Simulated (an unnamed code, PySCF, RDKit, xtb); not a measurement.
# Which structure has the formula Si2H2BrClF+?, part 2 of 2

Given the formula Si2H2BrClF+ (charge +1) and nothing else, which arrangement of the atoms is the most stable in the gas at 298.15 K, and what are its properties?

xtb, the unnamed code and PySCF; isolated molecules. Earlier steps stand in the parts before.

## 11. c578a at CCSD(T)/def2-SVP

input.yaml reads:

```yaml
crystal:
  periodic: [false, false, false]
  atoms:
    - {symbol: Br, position_ang: [1.425243, -0.036556, -2.314870]}
    - {symbol: Cl, position_ang: [1.357178, -2.412010, 0.541091]}
    - {symbol: F, position_ang: [-1.587205, -2.056712, 1.464469]}
    - {symbol: Si, position_ang: [-0.781025, -2.082366, 0.090786]}
    - {symbol: Si, position_ang: [0.635375, -0.344425, -0.339868]}
    - {symbol: H, position_ang: [-1.248557, -3.099522, -0.866536]}
    - {symbol: H, position_ang: [1.023651, 0.622643, 0.709819]}
basis:
  gaussian:
    orbitals: def2-SVP
total_charge: 1
correlation:
  method: ccsd_t
  frozen_orbitals: {Si: 5, Br: 9, Cl: 5, H: 0, F: 1}
```

On the command line:

```bash
$ dft run input.yaml --threads 2 --pin off --max-ram 4350MiB --events-out events.jsonl --progress --plain --runs-dir runs
```

Output (excerpt; [...] marks lines left out):

```text
Warning: RAYON_NUM_THREADS=2 ignored (pool sized by the plan → 2); use --threads N
Functional definition: HF
  name "HF"
[...]
1027 factors; integrals over basis functions are off by at most 1.1e-3 eV
[...]
mean field -100940.64887476 eV, -3709.5004261181 hartree, gradient 1.0e-6 eV, S^2 0.000000; 0 other end points of the search recorded, 0 dependent functions left out
25 core orbitals not correlated: weight in the atoms' cores, before any rotation towards them, 1.000 or more for the frozen orbitals, at most 0.000 for the correlated occupied ones
reference -100940.64887476 eV, -3709.5004261181 hartree; 20, 20 occupied and 65, 65 virtual orbitals, 1027 factors
second order -19.62714163 eV of doubles, -0.00000000 eV of singles
cycle   1  -20.01437042 eV  change   -3.9e-1 eV  update   1.1e-1
[...]
cycle  10  -20.58632653 eV  change   -1.0e-5 eV  update   1.1e-5
perturbative correction -0.52687113 eV, -0.0193621569 hartree
Total energy: -100961.76207242 eV, -3710.2763218213 hartree
```

Wall time 14 s (2 threads of Intel Xeon Platinum 8375C at 2.90GHz (Ice Lake), shared host); peak memory 0.45 GiB.

## 12. Free energies and the winner

Energies in kcal/mol from c906a; G adds the thermal terms to the CCSD(T)/def2-SVP + MP2/def2-TZVPP - MP2/def2-SVP energy.

```tsv
label	SMILES	spin	r2SCAN-D4/def2-SVP, relaxed	HF/def2-SVP	MP2/def2-SVP	CCSD(T)/def2-SVP + MP2/def2-TZVPP - MP2/def2-SVP	G	share at equilibrium	T1
c906a	F[SiH2][Si+](Cl)Br	singlet	0.0	0.0	0.0	0.0	0.0	85.9 %	0.013
c867a	F[Si+](Br)[SiH2]Cl	singlet	1.5	2.2	2.0	1.7	1.4	7.4 %	0.013
c867b	F[Si+](Br)[SiH2]Cl	singlet	1.6	3.2	2.8	2.2	1.5	6.3 %	0.013
c578a	F[Si@@H]1[Cl+][Si@H]1Br	singlet	1.4	6.6	3.8	2.5	3.3	0.3 %	0.012
```

Lowest found: c906a, `F[SiH2][Si+](Cl)Br`, a singlet of point group Cs. Bond lengths: F3–Si4 1.607 Å, Br1–Si5 2.142 Å, Cl2–Si5 1.998 Å, Si4–Si5 2.404 Å, Si4–H6 1.480 Å, Si4–H7 1.480 Å. Angles: F3–Si4–Si5 100.7°, Br1–Si5–Cl2 116.6°, Br1–Si5–Si4 123.6°, Cl2–Si5–Si4 119.9°, F3–Si4–H6 113.3°, F3–Si4–H7 113.3°, Si5–Si4–H6 105.0°, Si5–Si4–H7 105.0°, H6–Si4–H7 117.4°.

```xyz
7

Br   -4.0819    0.1972   -0.2896
Cl   -0.8554    1.3989    0.4549
F     0.6707   -1.4749   -1.3064
Si   -0.8734   -1.8539   -1.5394
Si   -1.9549   -0.0223   -0.4191
H    -1.2970   -3.0615   -0.7965
H    -1.2957   -1.7415   -2.9531
```

## 13. Density, orbitals and dipole (PBE0/def2-TZVPD)

input.yaml reads:

```yaml
crystal:
  periodic: [false, false, false]
  atoms:
    - {symbol: Br, position_ang: [-4.081940, 0.197175, -0.289614]}
    - {symbol: Cl, position_ang: [-0.855430, 1.398936, 0.454911]}
    - {symbol: F, position_ang: [0.670741, -1.474910, -1.306420]}
    - {symbol: Si, position_ang: [-0.873393, -1.853949, -1.539415]}
    - {symbol: Si, position_ang: [-1.954912, -0.022310, -0.419052]}
    - {symbol: H, position_ang: [-1.296964, -3.061479, -0.796482]}
    - {symbol: H, position_ang: [-1.295673, -1.741483, -2.953087]}
basis:
  gaussian: {orbitals: def2-TZVPD}
total_charge: 1
hamiltonian: {xc: pbe0}
output: {forces: true, orbitals: {seedname: orbitals}}
```

On the command line:

```bash
$ dft run input.yaml --threads 2 --pin off --max-ram 4350MiB --events-out events.jsonl --progress --plain --runs-dir runs
```

Output (excerpt; [...] marks lines left out):

```text
Warning: RAYON_NUM_THREADS=2 ignored (pool sized by the plan → 2); use --threads N
Functional definition: PBE0
  name "PBE0"
[...]
1671 factors; their error is unknown
[...]
mean field -101050.15630636 eV, -3713.5247500028 hartree, gradient 1.3e-5 eV, S^2 0.000000; 0 other end points of the search recorded, 0 dependent functions left out
[...]
reference -101050.15635442 eV, -3713.5247517691 hartree; 45, 45 occupied and 202, 202 virtual orbitals, 1671 factors
Total energy: -101050.15635442 eV, -3713.5247517691 hartree
Atom 0 at    -4.081940     0.197175    -0.289614 Å, force     0.295881    -0.022304    -0.012897 eV/Å
Atom 1 at    -0.855430     1.398936     0.454911 Å, force    -0.338509    -0.405146    -0.249218 eV/Å
Atom 2 at     0.670741    -1.474910    -1.306420 Å, force    -0.994029    -0.292967    -0.180051 eV/Å
Atom 3 at    -0.873393    -1.853949    -1.539415 Å, force     0.921302     0.211935     0.130661 eV/Å
Atom 4 at    -1.954912    -0.022310    -0.419052 Å, force     0.014167     0.451307     0.276759 eV/Å
Atom 5 at    -1.296964    -3.061479    -0.796482 Å, force     0.050564     0.075308    -0.058811 eV/Å
Atom 6 at    -1.295673    -1.741483    -2.953087 Å, force     0.050624    -0.018132     0.093558 eV/Å
Dipole moment:     0.017346    -0.380911    -0.232679 e Å
```

Wall time 18 s (2 threads of Intel Xeon Platinum 8375C at 2.90GHz (Ice Lake), shared host); peak memory 1 GiB.

## 14. Frequencies after a tight-binding relaxation (GFN2-xTB)

start.xyz reads:

```xyz
7
c906a
Br    -4.081940     0.197175    -0.289614
Cl    -0.855430     1.398936     0.454911
F      0.670741    -1.474910    -1.306420
Si    -0.873393    -1.853949    -1.539415
Si    -1.954912    -0.022310    -0.419052
H     -1.296964    -3.061479    -0.796482
H     -1.295673    -1.741483    -2.953087
```

On the command line:

```bash
$ xtb start.xyz --gfn 2 --ohess tight --chrg 1
```

Output (excerpt; [...] marks lines left out):

```text
* xtb version 6.7.1
[...]
          :  # basis functions                  46          :
[...]
          :  # electrons                        30          :
[...]
          :  Hamiltonian                  GFN2-xTB          :
[...]
          :  net charge                          1          :
          :  unpaired electrons                  0          :
[...]
   *** convergence criteria satisfied after 18 iterations ***
[...]
   *** GEOMETRY OPTIMIZATION CONVERGED AFTER 10 ITERATIONS ***
[...]
   *** convergence criteria satisfied after 3 iterations ***
[...]
         ::                     SUMMARY                     ::
         :::::::::::::::::::::::::::::::::::::::::::::::::::::
         :: total energy             -17.543283684991 Eh    ::
         :: gradient norm              0.000091448406 Eh/a0 ::
         :: HOMO-LUMO gap              3.005586335112 eV    ::
         ::.................................................::
         :: SCC energy               -17.601510562575 Eh    ::
         :: -> isotropic ES            0.130553402940 Eh    ::
         :: -> anisotropic ES         -0.010093827233 Eh    ::
         :: -> anisotropic XC         -0.025975537255 Eh    ::
         :: -> dispersion             -0.005966407211 Eh    ::
         :: repulsion energy           0.058226877584 Eh    ::
         :: add. restraining           0.000000000000 Eh    ::
         :: total charge               1.000000000000 e     ::
         :::::::::::::::::::::::::::::::::::::::::::::::::::::
[...]
        15        2.0000           -0.6017922             -16.3756 (HOMO)
        16                         -0.4913398             -13.3700 (LUMO)
[...]
     #   Z          covCN         q      C6AA      α(0)
     1  35 Br       0.838     0.011   184.467    21.898
     2  17 Cl       0.813     0.093    96.361    15.017
     3   9 F        0.705    -0.222    11.471     3.999
     4  14 Si       3.457     0.542   101.536    19.613
     5  14 Si       2.545     0.510   174.988    29.011
     6   1 H        0.920     0.033     2.543     2.494
     7   1 H        0.920     0.033     2.542     2.494
[...]
          | TOTAL ENERGY              -17.543283685119 Eh   |
          | TOTAL ENTHALPY            -17.511950571859 Eh   |
          | TOTAL FREE ENERGY         -17.556572876134 Eh   |
          | GRADIENT NORM               0.000090009317 Eh/α |
[...]
```

## 15. Electronic excitations (TD-CAM-B3LYP/def2-SVPD)

An in-house driver calls PySCF's response routines at TD-CAM-B3LYP/def2-SVPD; it has no typed input.

Output:

```text
coarse grid: 36720 points
cycle   1  E = -3713.4986128130  dE = -3.068e-01  |g| = 7.000e-01  |ddm| = 3.075e+00
cycle   2  E = -3713.4335063354  dE =  6.511e-02  |g| = 9.701e-01  |ddm| = 1.867e+00
cycle   3  E = -3713.6383997292  dE = -2.049e-01  |g| = 8.947e-02  |ddm| = 9.867e-01
cycle   4  E = -3713.6395883830  dE = -1.189e-03  |g| = 2.908e-02  |ddm| = 1.542e-01
cycle   5  E = -3713.6397676046  dE = -1.792e-04  |g| = 1.263e-02  |ddm| = 4.578e-02
cycle   6  E = -3713.6398030539  dE = -3.545e-05  |g| = 2.202e-03  |ddm| = 2.025e-02
cycle   7  E = -3713.6398044141  dE = -1.360e-06  |g| = 4.805e-04  |ddm| = 4.364e-03
final grid: 71024 points
cycle   8  E = -3713.6397441434  dE = -8.501e-08  |g| = 3.802e-04  |ddm| = 1.485e-03
cycle   9  E = -3713.6397441480  dE = -4.669e-09  |g| = 3.907e-04  |ddm| = 9.647e-04
cycle  10  E = -3713.6397441799  dE = -3.192e-08  |g| = 4.920e-05  |ddm| = 4.305e-04
cycle  11  E = -3713.6397441805  dE = -5.930e-10  |g| = 1.919e-05  |ddm| = 6.713e-05
converged SCF energy = -3713.6397441805

Static polarisability (au): isotropic 81.466, principal 59.727 87.729 96.942

Singlet excitations
state   eV       nm        f      main configurations
  1   4.3327    286.2   0.00393   H->L 0.98
  2   4.7378    261.7   0.00139   H-1->L 0.98
  3   5.3787    230.5   0.06201   H-2->L 0.92
  4   6.1606    201.3   0.00256   H-3->L 0.61, H->L+1 0.30
  5   6.2058    199.8   0.00375   H-5->L 0.96
  6   6.4340    192.7   0.08980   H->L+1 0.35, H-1->L+1 0.26, H-3->L 0.22
  7   6.6417    186.7   0.00249   H-2->L+1 0.92
  8   6.6799    185.6   0.13237   H-1->L+1 0.33, H->L+2 0.23, H->L+1 0.20

Triplet excitations (Tamm-Dancoff, eV): 3.7260 4.4662 4.5084
```

The roots found:

```tsv
excited state	energy (eV)	strength
1	4.333	0.0039
2	4.738	0.0014
3	5.379	0.0620
4	6.161	0.0026
5	6.206	0.0037
6	6.434	0.0898
7	6.642	0.0025
8	6.680	0.1324
```

## 16. NMR shieldings (GIAO PBE0/pcSseg-1)

An in-house driver calls PySCF's response routines at GIAO PBE0/pcSseg-1; it has no typed input.

Output:

```text
coarse grid: 36720 points
cycle   1  E = -3712.9828646936  dE = -4.231e-01  |g| = 9.583e-01  |ddm| = 2.694e+00
cycle   2  E = -3712.7820763017  dE =  2.008e-01  |g| = 1.270e+00  |ddm| = 1.801e+00
cycle   3  E = -3713.0931940498  dE = -3.111e-01  |g| = 2.810e-01  |ddm| = 1.304e+00
cycle   4  E = -3713.1051683013  dE = -1.197e-02  |g| = 4.573e-02  |ddm| = 2.114e-01
cycle   5  E = -3713.1053088164  dE = -1.405e-04  |g| = 1.040e-02  |ddm| = 3.201e-02
cycle   6  E = -3713.1053309840  dE = -2.217e-05  |g| = 4.734e-03  |ddm| = 1.508e-02
cycle   7  E = -3713.1053356198  dE = -4.636e-06  |g| = 7.693e-04  |ddm| = 4.680e-03
final grid: 71024 points
cycle   8  E = -3713.1053136782  dE =  5.161e-08  |g| = 9.597e-04  |ddm| = 2.059e-03
cycle   9  E = -3713.1053134684  dE =  2.099e-07  |g| = 1.360e-03  |ddm| = 2.592e-03
cycle  10  E = -3713.1053138765  dE = -4.081e-07  |g| = 9.601e-05  |ddm| = 1.521e-03
cycle  11  E = -3713.1053138791  dE = -2.565e-09  |g| = 1.554e-05  |ddm| = 1.256e-04
cycle  12  E = -3713.1053138791  dE = -2.819e-11  |g| = 3.805e-06  |ddm| = 1.757e-05
converged SCF energy = -3713.1053138791

GIAO shielding tensors (ppm)
atom      isotropic    diamagn.    paramagn.     s11        s22        s33       span
  0 Br    1644.920    3122.765   -1477.846    677.502   2115.516   2141.741   1464.238
  1 Cl     461.963    1148.592    -686.630      6.319    622.501    757.068    750.749
  2 F      392.658     470.343     -77.685    378.292    378.471    421.210     42.918
  3 Si     353.730     875.405    -521.675    283.439    360.005    417.744    134.305
  4 Si      78.481     878.218    -799.737   -101.406    108.845    228.004    329.410
  5 H       25.256      24.935       0.321     22.089     24.200     29.479      7.390
  6 H       25.256      24.444       0.811     22.087     24.203     29.477      7.390
```

Isotropic shieldings, averaged over atoms that the bond graph makes equivalent (absolute, not shifts; non-relativistic, which misses 10 ppm and more beside bromine and heavier atoms):

```tsv
atoms	shielding (ppm)
Br1	1644.9
Cl2	462.0
F3	392.7
Si4	353.7
Si5	78.5
H6, H7	25.26
```

## 17. One electron fewer at the same geometry (PBE0/def2-TZVPD)

input.yaml, as its differences from that of step 13:

```diff
@@ -11,5 +11,9 @@
 basis:
-  gaussian: {orbitals: def2-TZVPD}
-total_charge: 1
-hamiltonian: {xc: pbe0}
-output: {forces: true, orbitals: {seedname: orbitals}}
+  gaussian:
+    orbitals: def2-TZVPD
+total_charge: 2
+magnetization:
+  spin_polarized: true
+  initial_magnetization: 1
+hamiltonian:
+  xc: {name: PBE0}
```

On the command line:

```bash
$ dft run input.yaml --threads 2 --pin off --max-ram 4350MiB --events-out events.jsonl --progress --plain --runs-dir runs
```

Output:

```text
Warning: RAYON_NUM_THREADS=2 ignored (pool sized by the plan → 2); use --threads N
[... 2 set-up lines as earlier in the session ...]
  parameter a = 0.25
  parameter kappa = 0.804
  parameter beta = 0.06672455060314922
  exchange = (1 - a)*pbe_x(kappa = kappa, mu = beta*pi^2/3) + a*exact_x
  correlation = pbe_c(beta = beta)
1671 factors; their error is unknown
mean field evaluation 1: about -101021.5032 eV, gradient 6.0e1 eV
mean field evaluation 2: about -100745.1547 eV, gradient 1.9e2 eV
mean field evaluation 4: about -101024.6841 eV, gradient 3.8e1 eV
mean field evaluation 8: about -101033.8526 eV, gradient 1.0e0 eV
mean field evaluation 16: about -101034.2177 eV, gradient 1.6e-2 eV
mean field evaluation 32: about -101034.0763 eV, gradient 1.1e0 eV
mean field -101034.21770720 eV, -3712.9390172870 hartree, gradient 2.0e-5 eV, S^2 0.758834; 6 other end points of the search recorded, 0 dependent functions left out
reference -101034.21774870 eV, -3712.9390188122 hartree; 45, 44 occupied and 202, 203 virtual orbitals, 1671 factors
Total energy: -101034.21774870 eV, -3712.9390188122 hartree
```

Run time: 56 s. Hardware: 2 threads of Intel Xeon Platinum 8375C at 2.90GHz (Ice Lake), shared host; peak memory 1.3 GiB.

Difference from the parent: 15.94 eV.

## 18. One electron more at the same geometry (PBE0/def2-TZVPD)

input.yaml, as its differences from that of step 17:

```diff
@@ -11,9 +11,5 @@
 basis:
-  gaussian:
-    orbitals: def2-TZVPD
-total_charge: 2
-magnetization:
-  spin_polarized: true
-  initial_magnetization: 1
-hamiltonian:
-  xc: {name: PBE0}
+  gaussian: {orbitals: def2-TZVPD}
+scf: {lower_state_search: off}
+hamiltonian: {xc: pbe0}
+magnetization: {spin_polarized: true, initial_magnetization: 1}
```

On the command line:

```bash
$ dft run input.yaml --threads 2 --pin off --max-ram 4350MiB --events-out events.jsonl --progress --plain --runs-dir runs
```

Output (excerpt; [...] marks lines left out):

```text
Warning: RAYON_NUM_THREADS=2 ignored (pool sized by the plan → 2); use --threads N
[... 2 set-up lines as earlier in the session ...]
[...]
1671 factors; their error is unknown
[...]
mean field -101056.93259093 eV, -3713.7737738676 hartree, gradient 4.3e-6 eV, S^2 0.759424; 0 other end points of the search recorded, 0 dependent functions left out
reference -101056.93264450 eV, -3713.7737758360 hartree; 46, 45 occupied and 201, 202 virtual orbitals, 1671 factors
Total energy: -101056.93264450 eV, -3713.7737758360 hartree
Checks for a lower state left out: stability, starts, cluster_reference, orbital_swaps, neighbouring_geometries, increment
```

Wall time 20 s (2 threads of Intel Xeon Platinum 8375C at 2.90GHz (Ice Lake), shared host); peak memory 1.1 GiB.

Parent less the species with the added electron: 6.78 eV.

## 19. The triplet at the same geometry (PBE0/def2-TZVPD)

input.yaml, as its differences from that of step 18:

```diff
@@ -11,5 +11,9 @@
 basis:
-  gaussian: {orbitals: def2-TZVPD}
-scf: {lower_state_search: off}
-hamiltonian: {xc: pbe0}
-magnetization: {spin_polarized: true, initial_magnetization: 1}
+  gaussian:
+    orbitals: def2-TZVPD
+total_charge: 1
+magnetization:
+  spin_polarized: true
+  initial_magnetization: 2
+hamiltonian:
+  xc: {name: PBE0}
```

On the command line:

```bash
$ dft run input.yaml --threads 2 --pin off --max-ram 4350MiB --events-out events.jsonl --progress --plain --runs-dir runs
```

Output (excerpt; [...] marks lines left out):

```text
Warning: RAYON_NUM_THREADS=2 ignored (pool sized by the plan → 2); use --threads N
[... 7 set-up lines as earlier in the session ...]
1671 factors; their error is unknown
mean field evaluation 1: about -101039.3069 eV, gradient 4.3e1 eV
mean field evaluation 2: about -100994.2769 eV, gradient 1.1e2 eV
mean field evaluation 4: about -101045.0302 eV, gradient 1.3e1 eV
mean field evaluation 8: about -101046.2379 eV, gradient 6.4e-1 eV
mean field evaluation 16: about -101046.6055 eV, gradient 8.5e-3 eV
mean field evaluation 32: about -101046.4561 eV, gradient 1.0e0 eV
mean field -101046.60550678 eV, -3713.3942605248 hartree, gradient 1.8e-5 eV, S^2 2.007418; 4 other end points of the search recorded, 0 dependent functions left out
reference -101046.60555677 eV, -3713.3942623622 hartree; 46, 44 occupied and 201, 203 virtual orbitals, 1671 factors
Total energy: -101046.60555677 eV, -3713.3942623622 hartree
```

It took 50 s on 2 threads of Intel Xeon Platinum 8375C at 2.90GHz (Ice Lake), shared host; peak memory 1.3 GiB.

It lies 3.55 eV above the singlet.

## 20. Summary of results

What follows sums up all 2 parts.

```
                                                     quantity                                                                     value
                                       lowest structure found                                           F[SiH2][Si+](Cl)Br, singlet, Cs
                                                next finalist                     F[Si+](Br)[SiH2]Cl, singlet, 1.4 kcal/mol higher in G
                    share at equilibrium, among the finalists                                                                    85.9 %
                                                       funnel  23 starts, 21 minima at GFN2-xTB, 17 screening runs, 6 relaxed, 4 ranked
harmonic wavenumbers, lowest and highest (r2SCAN-D4/def2-SVP)                                                          28 and 2315 cm⁻¹
                          rotational constants, same geometry                                             0.0686, 0.02722, 0.01963 cm⁻¹
                                HOMO energy (PBE0/def2-TZVPD)                                                                 -14.02 eV
                                LUMO energy (PBE0/def2-TZVPD)                                                                  -8.51 eV
                              HOMO–LUMO gap (PBE0/def2-TZVPD)                                                                   5.51 eV
                   lowest excitation (TD-CAM-B3LYP/def2-SVPD)                                                       4.33 eV (f = 0.004)
                 strongest of the states computed, same level                                                       6.68 eV (f = 0.132)
          lowest triplet excitation, same level, Tamm-Dancoff                                                                   3.73 eV
                                   vertical ionisation energy                                                                  15.94 eV
               vertical recombination energy (electron added)                                                                   6.78 eV
                                vertical triplet less singlet                                                                  +3.55 eV
```

The search ends on `F[SiH2][Si+](Cl)Br`. Its margin of 1.4 kcal/mol is inside the likely error of CCSD(T)/def2-SVP + MP2/def2-TZVPP - MP2/def2-SVP with harmonic terms (about 1.5 kcal/mol), so the order of the first two is not settled. r2SCAN-D4/def2-SVP, relaxed, HF/def2-SVP and MP2/def2-SVP already put its bonding pattern lowest among the structures in one piece. 4 minima inside the window were never screened. Lowest found is not proven lowest: the search is finite, and each finalist counts with one conformer. Patterns outside the rules of the enumeration were met only by chance.
